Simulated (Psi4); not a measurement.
# H2Te (SMILES [TeH2]) at wB97X-D/def2-SVP (core potential, sweep point 1)

Aim: the vertical electron affinity of H2Te at wB97X-D/def2-SVP (core potential, sweep point 1), from 2 runs. 

The calculation is run with Psi4 1.11.

## 1. The system as given

H2Te has 3 atoms, charge 0, and is taken as a singlet. As SMILES, `[TeH2]`. The shape is that of a PBE0-D4/def2-TZVP optimisation.

Bond lengths: Te1–H2 1.656 Å, Te1–H3 1.656 Å. Angles: H2–Te1–H3 90.4°.

## 2. A single-point energy at wB97X-D/def2-SVP (core potential, sweep point 1)

The input, job.inp:

```
memory 1.6 GB

molecule {
  0 1
  Te     0.579000    -0.464000     0.259000
  H      0.251700     1.159200     0.266100
  H     -0.841600    -0.760100    -0.538300
  symmetry c1
}

set {
  basis                def2-SVP
  reference            rks
  puream               true
  scf_type             pk
  dft_radial_points    99
  dft_spherical_points 590
}

energy('wb97x-d')
print_variables()
```

The run is started by

```sh
psi4 job.inp job.out -n 1
```

job.out (excerpt; [...] marks lines left out):

```text
[...]
    !!!  WARNING: ECP capability is in beta. Please check occupations closely.  !!!
[...]
  Running in c1 symmetry.
[...]
  Nuclear repulsion =   15.565328682154320
[...]
  Multiplicity = 1
[...]
  Nalpha       = 13
  Nbeta        = 13
[...]
    Number of basis functions: 36
[...]
   @RKS iter   1:  -269.20430625219080   -2.57480e+00   9.12042e-03 ADIIS/DIIS
[...]
   @RKS iter   7:  -269.27601844651127   -5.06761e-08   6.57922e-07 DIIS
[...]
    Orbital Energies [Eh]
    ---------------------
    Doubly Occupied:
       1A     -6.384322     2A     -4.516838     3A     -4.512320
       4A     -4.500619     5A     -1.702728     6A     -1.700749
       7A     -1.690287     8A     -1.686435     9A     -1.684820
      10A     -0.740518    11A     -0.468257    12A     -0.411347
      13A     -0.302156
[...]
  @RKS Final Energy:  -269.27601844651127
   => Energetics <=
    Nuclear Repulsion Energy =             15.5653286821543198
    One-Electron Energy =                -499.2935534312168784
    Two-Electron Energy =                 229.2781265424865467
    DFT Exchange-Correlation Energy =     -14.8257115647642479
    Empirical Dispersion Energy =          -0.0002086751709828
    VV10 Nonlocal Energy =                  0.0000000000000000
    Total Energy =                       -269.2760184465112729
[...]
 Multipole Moments:
 ------------------------------------------------------------------------------------
     Multipole            Electronic (a.u.)      Nuclear  (a.u.)        Total (a.u.)
 ------------------------------------------------------------------------------------
 L = 1.  Multiply by 2.5417464519 to convert [e a0] to [Debye]
 Dipole X            :          2.7987609           -2.8980308           -0.0992699
 Dipole Y            :         -1.9505072            2.0196176            0.0691104
 Dipole Z            :          0.0000011           -0.0000000            0.0000011
 Magnitude           :                                                    0.1209577
[...]
```

It took 5.1 s on 1 thread of Intel Xeon Platinum 8259CL at 2.50GHz (Skylake/Cascade Lake), shared host; peak memory 0.38 GiB.

## 3. The doublet anion at the same level

The input, job.in:

```
memory 1.6 GB

molecule molecule1 {
  -1 2
  Te     0.579000    -0.464000     0.259000
  H      0.251700     1.159200     0.266100
  H     -0.841600    -0.760100    -0.538300
  units angstrom
  symmetry c1
}

set {
  basis def2-SVP
  reference uks
  puream true
  scf_type pk
  dft_radial_points 99
  dft_spherical_points 590
  maxiter 150
}

energy("wb97x-d")
```

The run is started by

```sh
psi4 -n 1 job.in job.out
```

job.out (excerpt; [...] marks lines left out):

```text
[...]
    !!!  WARNING: ECP capability is in beta. Please check occupations closely.  !!!
[...]
  Running in c1 symmetry.
[...]
  Nuclear repulsion =   15.565328682154320
[...]
  Multiplicity = 2
[...]
  Nalpha       = 14
  Nbeta        = 13
[...]
    Number of basis functions: 36
[...]
   @UKS iter   1:  -269.03995199668663   -2.41044e+00   1.28511e-02 DIIS/ADIIS
[...]
   @UKS iter  10:  -269.21327623513605   -1.60405e-08   7.55104e-07 DIIS
[...]
   @S^2 Observed:                7.534181950E-01
[...]
    Orbital Energies [Eh]
    ---------------------
    Alpha Occupied:
       1A     -6.122619     2A     -4.251946     3A     -4.249622
       4A     -4.242651     5A     -1.437307     6A     -1.435040
       7A     -1.428857     8A     -1.426561     9A     -1.425935
      10A     -0.488799    11A     -0.228792    12A     -0.176540
      13A     -0.066961    14A      0.080306
    Alpha Virtual:
      15A      0.294789    16A      0.543074    17A      0.569943
      18A      0.594932    19A      0.639277    20A      0.640951
      21A      0.655864    22A      0.664746    23A      0.730134
      24A      0.766449    25A      0.899852    26A      1.059022
[...]
  @UKS Final Energy:  -269.21327623513605
   => Energetics <=
    Nuclear Repulsion Energy =             15.5653286821543198
    One-Electron Energy =                -505.9064539971648173
    Two-Electron Energy =                 236.0771092528309509
    DFT Exchange-Correlation Energy =     -14.9490514977855149
    Empirical Dispersion Energy =          -0.0002086751709828
    VV10 Nonlocal Energy =                  0.0000000000000000
    Total Energy =                       -269.2132762351360498
[...]
 Multipole Moments:
 ------------------------------------------------------------------------------------
     Multipole            Electronic (a.u.)      Nuclear  (a.u.)        Total (a.u.)
 ------------------------------------------------------------------------------------
 L = 1.  Multiply by 2.5417464519 to convert [e a0] to [Debye]
 Dipole X            :          3.1388296           -2.8980308            0.2407988
 Dipole Y            :         -2.1877962            2.0196176           -0.1681786
 Dipole Z            :          0.0000001           -0.0000000            0.0000001
 Magnitude           :                                                    0.2937143
[...]
```

Wall time 7.8 s (1 thread of Intel Xeon Platinum 8259CL at 2.50GHz (Skylake/Cascade Lake), shared host); peak memory 0.38 GiB.

## 4. Results

Level: wB97X-D/def2-SVP (core potential, sweep point 1).

| quantity | value |
| --- | --- |
| singlet H2Te: total energy | -269.27602 Eh |
| singlet H2Te: dipole moment | 0.31 D |
| singlet H2Te: HOMO energy | -8.22 eV |
| singlet H2Te: LUMO energy | 1.23 eV |
| singlet H2Te: HOMO–LUMO gap | 9.45 eV |
| singlet H2Te: dispersion energy | -0.55 kJ/mol |
| doublet anion: total energy | -269.21328 Eh |
| doublet anion: HOMO energy (highest over α and β) | 2.19 eV |
| doublet anion: LUMO energy (lowest over α and β) | 7.92 eV |
| doublet anion: dispersion energy | -0.55 kJ/mol |
| doublet anion: ⟨S²⟩ | 0.753 |
| vertical electron affinity (to the doublet anion) | -1.707 eV |

In words: The anion lies 1.71 eV (165 kJ/mol) above the neutral: the electron isn't bound at this level, and such a value depends on the basis. Without diffuse functions anions come out too high. The HOMO (doublet anion) lies at positive energy, 2.19 eV; only total energies tell whether the electron is bound.
